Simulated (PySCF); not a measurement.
**One shape, several levels: SiClF2 (SMILES F[Si](F)Cl)**

Wanted: a comparison of 6 runs (UPBE0/STO-3G, USVWN5/STO-3G, UMP2/STO-3G, NEVPT2(3,3)/STO-3G, UCCSD(T)/STO-3G, FCI/STO-3G) of SiClF2. Input form: a Python script.

Program for the calculation: PySCF 2.14.0.

2 further runs of the same task are left out: 2 set aside as unsound or not needed.

**1. The molecule**

The species is SiClF2 (4 atoms), meant as a doublet with charge 0. SMILES: `F[Si](F)Cl`. The coordinates come from a PBE0-D4/def2-TZVP relaxation.

Bond lengths: F1–Si2 1.585 Å, Si2–F3 1.585 Å, Si2–Cl4 2.036 Å. Angles: F1–Si2–F3 107.0°, F1–Si2–Cl4 108.9°, F3–Si2–Cl4 108.9°.

**2. The energy at UPBE0/STO-3G (run 1)**

File run.py:

```python
from pyscf import gto, dft

molecule = gto.M(
    atom='''
F      2.472140     0.243775     1.508001
Si     0.418007    -0.598098    -0.502100
F     -1.647463    -2.187169     0.973020
Cl    -1.242684     2.541493    -1.979110
''',
    basis='sto-3g',
    verbose=4,
    unit='bohr',
    max_memory=1860,
    spin=1,
)

mf = dft.UKS(molecule)
mf.xc = 'pbe0'
mf.conv_tol = 1e-10
mf.grids.level = 5
mf.kernel()
if not mf.converged:
    mf = mf.newton().run(mf.mo_coeff, mf.mo_occ)

e_tot = mf.e_tot
print('E = %.10f Eh' % e_tot)
```

Command:

```
$ OMP_NUM_THREADS=1 python run.py
```

Standard output:

```text
PySCF version 2.14.0

[INPUT] num. atoms = 4
[INPUT] num. electrons = 49
[INPUT] charge = 0
[INPUT] spin (= nelec alpha-beta = 2S) = 1
[INPUT] symmetry False subgroup None
[INPUT] Mole.unit = bohr
[INPUT] Symbol           X                Y                Z      unit          X                Y                Z       unit  Magmom
[INPUT]  1 F      1.308200150204   0.129000174592   0.797999763245 AA    2.472140000000   0.243775000000   1.508001000000 Bohr   0.0
[INPUT]  2 Si     0.221199778405  -0.316499831497  -0.265699877603 AA    0.418007000000  -0.598098000000  -0.502100000000 Bohr   0.0
[INPUT]  3 F     -0.871799875434  -1.157399991231   0.514900009769 AA   -1.647463000000  -2.187169000000   0.973020000000 Bohr   0.0
[INPUT]  4 Cl    -0.657600053175   1.344900177313  -1.047299909904 AA   -1.242684000000   2.541493000000  -1.979110000000 Bohr   0.0

nuclear repulsion = 217.599306072485
number of shells = 16
number of NR pGTOs = 84
number of NR cGTOs = 28
basis = sto-3g
ecp = {}

[... 33 lines left out ...]
WARN: HOMO -0.201452701206373 >= LUMO -0.201452701206374
[... 42 lines left out ...]
converged SCF energy = -937.741442249288  <S^2> = 0.75192686  2S+1 = 2.0019259
E = -937.7414422493 Eh
```

Wall time 6.9 s (1 thread of Arm Neoverse V1, shared host); peak memory 0.24 GiB.

**3. A single-point energy at USVWN5/STO-3G (run 2)**

File start.xyz:

```xyz
4
ClF2Si
F      1.308200     0.129000     0.798000
Si     0.221200    -0.316500    -0.265700
F     -0.871800    -1.157400     0.514900
Cl    -0.657600     1.344900    -1.047300
```

File job.py:

```python
# F[Si](F)Cl
from pyscf import gto, dft

molecule = gto.M(
    atom='start.xyz',
    verbose=3,
    charge=0,
    spin=1,
    basis='sto-3g',
    max_memory=1860,
)

ks = dft.UKS(molecule)
ks.xc = 'svwn'
ks.grids.level = 5
ks.conv_tol = 1e-10
ks.kernel()
if not ks.converged:
    ks = ks.newton().run(ks.mo_coeff, ks.mo_occ)

etot = ks.e_tot
print('Final energy', etot)
```

Command:

```
$ OMP_NUM_THREADS=1 python job.py
```

Standard output:

```text
converged SCF energy = -934.147511749575  <S^2> = 0.75032612  2S+1 = 2.0003261
Final energy -934.1475117495746
```

It took 3.9 s on 1 thread of Arm Neoverse V1, shared host; peak memory 0.15 GiB.

Runs 3 to 4 aren't shown in full; the table further down has their settings and results.

**4. The energy at UCCSD(T)/STO-3G (run 5)**

File run.py:

```python
# F[Si](F)Cl
from pyscf import gto, scf, cc

mol = gto.M(
    atom=[
    ('F', (1.308200, 0.129000, 0.798000)),
    ('Si', (0.221200, -0.316500, -0.265700)),
    ('F', (-0.871800, -1.157400, 0.514900)),
    ('Cl', (-0.657600, 1.344900, -1.047300)),
],
    max_memory=1860,
    basis='sto-3g',
    verbose=3,
    spin=1,
)

myscf = scf.UHF(mol)
myscf.conv_tol = 1e-10
myscf.kernel()
if not myscf.converged:
    myscf = myscf.newton().run(myscf.mo_coeff, myscf.mo_occ)

mycc = cc.CCSD(myscf, frozen=12)
mycc.kernel()
e_t = mycc.ccsd_t()
etot = mycc.e_tot + e_t
print('Final energy', etot)
```

Command:

```
$ OMP_NUM_THREADS=1 python run.py
```

Standard output:

```text
converged SCF energy = -936.311704054095  <S^2> = 0.75580402  2S+1 = 2.0057956
E(UCCSD) = -936.3865412236905  E_corr = -0.07483716959595646
UCCSD(T) correction = -0.00561266254190292
Final energy -936.3921538862324
```

It took 0.95 s on 1 thread of Arm Neoverse V1, shared host; peak memory 0.1 GiB.

**5. A single-point energy at FCI/STO-3G (run 6)**

File run.py:

```python
from pyscf import gto, scf, mcscf

mol = gto.M(
    atom='F 1.308200 0.129000 0.798000; Si 0.221200 -0.316500 -0.265700; F -0.871800 -1.157400 0.514900; Cl -0.657600 1.344900 -1.047300',
    verbose=3,
    basis='sto-3g',
    max_memory=1860,
    spin=1,
)

myscf = scf.ROHF(mol)
myscf.conv_tol = 1e-10
myscf.kernel()
if not myscf.converged:
    myscf = myscf.newton().run(myscf.mo_coeff, myscf.mo_occ)

cas = mcscf.CASCI(myscf, myscf.mo_coeff.shape[-1] - 12, (mol.nelec[0] - 12, mol.nelec[1] - 12))  # full CI above the frozen core
cas.fix_spin_(ss=0.75)
cas.kernel()
e_tot = cas.e_tot
print('E(%s) = %.9f' % ('FCI', e_tot))
```

Command:

```
$ OMP_NUM_THREADS=1 python run.py
```

Standard output:

```text
converged SCF energy = -936.310379574361
CASCI E = -936.393121674012  E(CI) = -118.736526526327  S^2 = 0.7500000
E(FCI) = -936.393121674
```

Run time: 64 s. Hardware: 1 thread of Arm Neoverse V1, shared host; peak memory 0.34 GiB.

**6. The series**

```csv
run,level,integration grid,frozen core orbitals,energy (Eh),dipole moment (D) of the reference,HOMO energy (eV),LUMO energy (eV),wall time
1,UPBE0/STO-3G,5,–,-937.741442,2.47,-3.72,-0.02,6.9 s
2,USVWN5/STO-3G,5,–,-934.147512,2.42,-1.92,-0.96,3.9 s
3,UMP2/STO-3G,–,12,-936.373522,2.75,-7.68,4.14,0.78 s
4,"NEVPT2(3,3)/STO-3G",–,–,-936.378862,2.78,–,–,1.9 s
5,UCCSD(T)/STO-3G,–,12,-936.392154,2.75,-7.68,4.14,0.95 s
6,FCI/STO-3G,–,12,-936.393122,2.78,–,–,64 s
```

**7. Outcome**

| quantity | value |
| --- | --- |
| run 6: total energy | -936.39312 Eh |
| run 6: dipole moment (Hartree–Fock density) | 2.78 D |
| run 6: correlation energy (12 core orbitals frozen) | -82.7 mEh |

**Reading.** Against full CI in this basis: UMP2 +19.6 mEh; UCCSD(T) +1.0 mEh. Totals of different functionals can't be ranked against each other. In runs 1, 2, 3, 4, 5, 6 the basis is minimal, so the values are rough. All runs together took 79 s, the longest 64 s.
